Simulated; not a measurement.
# Ga48O72B: the cost of one run

Method: density functional theory, PAW datasets, plane waves.

### 1 Starting point

121 atoms (48 Ga, 72 O, 1 B); a = 12.277 Å, b = 9.142 Å, c = 11.621 Å, α = 90.00°, β = 103.72°, γ = 90.00°. All atoms were shaken off their sites by about 0.02 Å along each axis. Defect site 1: (0.496, 0.333, 0.628). Defect site 2: (0.500, 0.213, 0.500). Starting moments add up to 1 μB.

The runs, in order: (2) PBEsol relaxation at the single k point (¼, ¼, ¼), on 1 × NVIDIA H100 80GB HBM3 with 4 threads of AMD EPYC 7R13; (3) HSE06 single point at the single k point (¼, ¼, ¼), on 1 × NVIDIA H100 80GB HBM3 with 4 threads of AMD EPYC 7R13.

### 2 PBEsol relaxation in the fixed cell

The input, in.yaml:

```yaml
crystal:
  lattice:
    - [12.277475, 0.000000, 0.000875]
    - [0.000000, 9.141769, 0.000000]
    - [-2.757181, 0.000000, 11.289146]
  atoms:
    - { symbol: Ga, position: [0.412069, 0.167390, 0.100425] }
    - { symbol: Ga, position: [0.407400, 0.167284, 0.601900], spin: 0.111 }
    - { symbol: Ga, position: [0.412280, 0.499637, 0.103510] }
    - { symbol: Ga, position: [0.408433, 0.497826, 0.599637], spin: 0.111 }
    - { symbol: Ga, position: [0.407882, 0.832934, 0.102968] }
    - { symbol: Ga, position: [0.406052, 0.833698, 0.602304] }
    - { symbol: Ga, position: [0.158694, 0.165650, 0.155474] }
    - { symbol: Ga, position: [0.158256, 0.165073, 0.657241] }
    - { symbol: Ga, position: [0.158038, 0.499082, 0.159375] }
    - { symbol: Ga, position: [0.161518, 0.505285, 0.661546] }
    - { symbol: Ga, position: [0.159348, 0.832235, 0.155702] }
    - { symbol: Ga, position: [0.160966, 0.831338, 0.655952] }
    - { symbol: Ga, position: [0.090718, 0.006513, 0.398831] }
    - { symbol: Ga, position: [0.092381, 0.001180, 0.894936] }
    - { symbol: Ga, position: [0.091504, 0.335631, 0.393831] }
    - { symbol: Ga, position: [0.091259, 0.332478, 0.897526] }
    - { symbol: Ga, position: [0.088615, 0.663657, 0.398386] }
    - { symbol: Ga, position: [0.090544, 0.667946, 0.896826] }
    - { symbol: Ga, position: [0.909984, 0.000218, 0.102883] }
    - { symbol: Ga, position: [0.909809, 0.002305, 0.604373] }
    - { symbol: Ga, position: [0.909339, 0.329646, 0.104247] }
    - { symbol: Ga, position: [0.910254, 0.330323, 0.597998] }
    - { symbol: Ga, position: [0.914556, 0.667040, 0.105363] }
    - { symbol: Ga, position: [0.906064, 0.666120, 0.603406] }
    - { symbol: Ga, position: [0.655394, 0.001771, 0.157152] }
    - { symbol: Ga, position: [0.662055, 0.996243, 0.657492] }
    - { symbol: Ga, position: [0.660829, 0.335768, 0.158021] }
    - { symbol: Ga, position: [0.662021, 0.332264, 0.658209], spin: 0.111 }
    - { symbol: Ga, position: [0.659594, 0.668834, 0.157577] }
    - { symbol: Ga, position: [0.658062, 0.671299, 0.658678] }
    - { symbol: Ga, position: [0.340677, 0.994213, 0.344527] }
    - { symbol: Ga, position: [0.341023, 0.995231, 0.842035] }
    - { symbol: Ga, position: [0.338033, 0.333030, 0.343412] }
    - { symbol: Ga, position: [0.344158, 0.335606, 0.844903] }
    - { symbol: Ga, position: [0.344420, 0.665987, 0.344409] }
    - { symbol: Ga, position: [0.341521, 0.665380, 0.843360] }
    - { symbol: Ga, position: [0.590742, 0.167940, 0.397014], spin: 0.111 }
    - { symbol: Ga, position: [0.591321, 0.165388, 0.899900] }
    - { symbol: Ga, position: [0.590243, 0.499877, 0.398856] }
    - { symbol: Ga, position: [0.590640, 0.499177, 0.898297] }
    - { symbol: Ga, position: [0.590931, 0.838007, 0.398311] }
    - { symbol: Ga, position: [0.592084, 0.836943, 0.898924] }
    - { symbol: Ga, position: [0.843082, 0.166459, 0.342891] }
    - { symbol: Ga, position: [0.840745, 0.169344, 0.842620] }
    - { symbol: Ga, position: [0.841254, 0.502575, 0.342834] }
    - { symbol: Ga, position: [0.839833, 0.502292, 0.840552] }
    - { symbol: Ga, position: [0.839740, 0.831304, 0.343232] }
    - { symbol: Ga, position: [0.840631, 0.830076, 0.845034] }
    - { symbol: O, position: [0.332523, 0.165726, 0.445283], spin: 0.111 }
    - { symbol: O, position: [0.337024, 0.164192, 0.943545] }
    - { symbol: O, position: [0.336207, 0.500444, 0.449048] }
    - { symbol: O, position: [0.332607, 0.499621, 0.944243] }
    - { symbol: O, position: [0.333201, 0.831053, 0.443825] }
    - { symbol: O, position: [0.334997, 0.831925, 0.946053] }
    - { symbol: O, position: [0.328226, 0.165441, 0.218169] }
    - { symbol: O, position: [0.325366, 0.165589, 0.719167] }
    - { symbol: O, position: [0.326701, 0.499964, 0.218102] }
    - { symbol: O, position: [0.326414, 0.496557, 0.718965] }
    - { symbol: O, position: [0.326011, 0.833360, 0.220970] }
    - { symbol: O, position: [0.325647, 0.835731, 0.719941] }
    - { symbol: O, position: [0.001248, 0.166912, 0.372538] }
    - { symbol: O, position: [0.003493, 0.163120, 0.871595] }
    - { symbol: O, position: [0.007347, 0.502327, 0.372593] }
    - { symbol: O, position: [0.003603, 0.498839, 0.872876] }
    - { symbol: O, position: [0.002528, 0.835505, 0.372598] }
    - { symbol: O, position: [0.001130, 0.833184, 0.871753] }
    - { symbol: O, position: [0.168618, 0.998939, 0.057338] }
    - { symbol: O, position: [0.163753, 0.001640, 0.552194] }
    - { symbol: O, position: [0.164587, 0.332197, 0.054157] }
    - { symbol: O, position: [0.162218, 0.337364, 0.553473] }
    - { symbol: O, position: [0.166174, 0.663906, 0.054497] }
    - { symbol: O, position: [0.164972, 0.665170, 0.553815] }
    - { symbol: O, position: [0.835515, 0.000028, 0.446272] }
    - { symbol: O, position: [0.834350, 0.999127, 0.947545] }
    - { symbol: O, position: [0.832317, 0.333548, 0.444994] }
    - { symbol: O, position: [0.832228, 0.335760, 0.945016] }
    - { symbol: O, position: [0.834062, 0.664908, 0.444812] }
    - { symbol: O, position: [0.833496, 0.666865, 0.946910] }
    - { symbol: O, position: [0.172516, 0.000919, 0.284048] }
    - { symbol: O, position: [0.174392, 0.997188, 0.779435] }
    - { symbol: O, position: [0.171851, 0.336600, 0.279505] }
    - { symbol: O, position: [0.173751, 0.335075, 0.784177] }
    - { symbol: O, position: [0.173469, 0.668562, 0.282642] }
    - { symbol: O, position: [0.172137, 0.669157, 0.781263] }
    - { symbol: O, position: [0.826007, 0.001976, 0.218708] }
    - { symbol: O, position: [0.829144, 0.996865, 0.722348] }
    - { symbol: O, position: [0.829647, 0.334629, 0.222308] }
    - { symbol: O, position: [0.827077, 0.337894, 0.722904] }
    - { symbol: O, position: [0.825057, 0.669809, 0.216406] }
    - { symbol: O, position: [0.825332, 0.668615, 0.717255] }
    - { symbol: O, position: [0.492655, 0.996722, 0.128124] }
    - { symbol: O, position: [0.499379, 0.001342, 0.630383] }
    - { symbol: O, position: [0.495530, 0.333956, 0.125026] }
    - { symbol: O, position: [0.497201, 0.666077, 0.125698] }
    - { symbol: O, position: [0.497573, 0.662041, 0.629034] }
    - { symbol: O, position: [0.504045, 0.000061, 0.371245] }
    - { symbol: O, position: [0.505498, 0.998462, 0.870992] }
    - { symbol: O, position: [0.504433, 0.331552, 0.369705], spin: 0.111 }
    - { symbol: O, position: [0.505968, 0.330981, 0.875962] }
    - { symbol: O, position: [0.502235, 0.665358, 0.369593] }
    - { symbol: O, position: [0.502965, 0.665666, 0.871744] }
    - { symbol: O, position: [0.665518, 0.167358, 0.052072] }
    - { symbol: O, position: [0.668271, 0.166485, 0.557193], spin: 0.111 }
    - { symbol: O, position: [0.665197, 0.500709, 0.057602] }
    - { symbol: O, position: [0.665147, 0.499352, 0.554624] }
    - { symbol: O, position: [0.663183, 0.830732, 0.052528] }
    - { symbol: O, position: [0.667300, 0.831709, 0.554509] }
    - { symbol: O, position: [0.672868, 0.166673, 0.280125] }
    - { symbol: O, position: [0.670294, 0.166289, 0.779299] }
    - { symbol: O, position: [0.672097, 0.501039, 0.279138] }
    - { symbol: O, position: [0.673613, 0.499616, 0.781927] }
    - { symbol: O, position: [0.676949, 0.835783, 0.282898] }
    - { symbol: O, position: [0.671821, 0.834312, 0.782089] }
    - { symbol: O, position: [0.995792, 0.163038, 0.130958] }
    - { symbol: O, position: [0.996024, 0.168572, 0.628158] }
    - { symbol: O, position: [0.994210, 0.499477, 0.132503] }
    - { symbol: O, position: [0.997085, 0.502103, 0.627300] }
    - { symbol: O, position: [0.994676, 0.831073, 0.125191] }
    - { symbol: O, position: [0.997243, 0.828805, 0.629476] }
    - { symbol: O, position: [0.501190, 0.212980, 0.500406], spin: 0.111 }
    - { symbol: B, position: [0.493562, 0.336652, 0.626617], spin: 0.111 }
  symmetry: { detect: false }
kpoints:
  mp_grid: { grid: [1, 1, 1], shift: [0.25, 0.25, 0.25] }
hamiltonian:
  xc: pbesol
magnetization:
  spin_polarized: true
scf:
  occupations: { method: fermi_dirac, width: 0.01 }
relax:
  f_tol: 0.03
  max_steps: 80
  escape_saddle: false
  adjacent_minimum: "off"
output:
  forces: true
  eigenvalues: true
  populations: true
  write_density: true
  write_potential: true
  elf: true
  volumetric_format: npy
```

The run is started by

```console
$ dft run in.yaml --threads 4 --pin off --max-ram 42750MiB --runs-dir r --events-out ev --progress --plain --backend cuda --devices 0, --max-vram 37GiB
```

What time and memory should one allow on 1 × NVIDIA H100 80GB HBM3 with 4 threads of AMD EPYC 7R13, shared host?

About 40 s, with a peak of 1.9 GiB on the host.
